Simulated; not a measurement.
# TlH4Rh: the cost of one run

Computed with an electronic-structure code (DFT PBE, scalar-relativistic, plane waves, PAW, unless a step's input says otherwise).

1 further run of the same task is left out (it didn't finish).

## 1. The structure to begin with

The structure is tetragonal, space group I4_1/amd (No. 141). The conventional cell has a = 6.929 Å, b = 6.929 Å, c = 6.274 Å, α = 90.00°, β = 90.00°, γ = 90.00°. Tl (site symmetry -4m2) is surrounded by 4 H at 1.70 Å. Around H (site symmetry m) lie 1 Tl at 1.70 Å and 2 Rh at 2.23 to 2.39 Å. Around Rh (site symmetry -4m2) lie 8 H at 2.23 to 2.39 Å.

As a file:

```
CELL_PARAMETERS angstrom
-3.46432 3.46432 3.13719
3.46432 -3.46432 3.13719
3.46432 3.46432 -3.13719
ATOMIC_POSITIONS crystal
Tl 0.25000 0.75000 0.50000
Tl 0.50000 0.50000 0.00000
H 0.13680 0.32110 0.81570
H 0.07110 0.75540 0.68430
H 0.50540 0.32110 0.18430
H 0.07110 0.38680 0.31570
H 0.61320 0.92890 0.68430
H 0.67890 0.86320 0.18430
H 0.24460 0.92890 0.31570
H 0.67890 0.49460 0.81570
Rh 0.75000 0.25000 0.50000
Rh 0.00000 0.00000 0.00000
```

(A quick probe on a coarse mesh, which set the mesh and smearing, is not shown.)

## 3. A loose first relaxation

input.yaml

```yaml
crystal:
  lattice:
    - [-3.4643214842, 3.4643214842, 3.137186228]
    - [3.4643214842, -3.4643214842, 3.137186228]
    - [3.4643214842, 3.4643214842, -3.137186228]
  atoms:
    - { symbol: Tl, position: [0.25, 0.75, 0.5] }
    - { symbol: Tl, position: [0.5, 0.5, 0.0] }
    - { symbol: H, position: [0.1368, 0.3211, 0.8157] }
    - { symbol: H, position: [0.0711, 0.7554, 0.6843] }
    - { symbol: H, position: [0.5054, 0.3211, 0.1843] }
    - { symbol: H, position: [0.0711, 0.3868, 0.3157] }
    - { symbol: H, position: [0.6132, 0.9289, 0.6843] }
    - { symbol: H, position: [0.6789, 0.8632, 0.1843] }
    - { symbol: H, position: [0.2446, 0.9289, 0.3157] }
    - { symbol: H, position: [0.6789, 0.4946, 0.8157] }
    - { symbol: Rh, position: [0.75, 0.25, 0.5] }
    - { symbol: Rh, position: [0.0, 0.0, 0.0] }
basis:
  ecutwfc: 420
kpoints:
  mp_grid: { grid: [4, 4, 4] }
hamiltonian:
  xc: pbe
scf:
  occupations: { method: gaussian, width: 0.1 }
  lower_state_search: "off"
output:
  forces: true
  stress: true
  eigenvalues: true
relax:
  adjacent_minimum: "off"
  f_tol: 0.04
  max_steps: 70
  cell: { stress_tol: 0.4 }
```

On the command line:

```
$ dft run input.yaml --threads 1 --pin off --max-ram 2560MiB --backend cpu --events-out ev --progress --plain --runs-dir out
```

Q: Estimate wall time and peak memory on 1 thread of Arm Neoverse V2, shared host.

About 97 s, with a peak of 0.43 GiB.
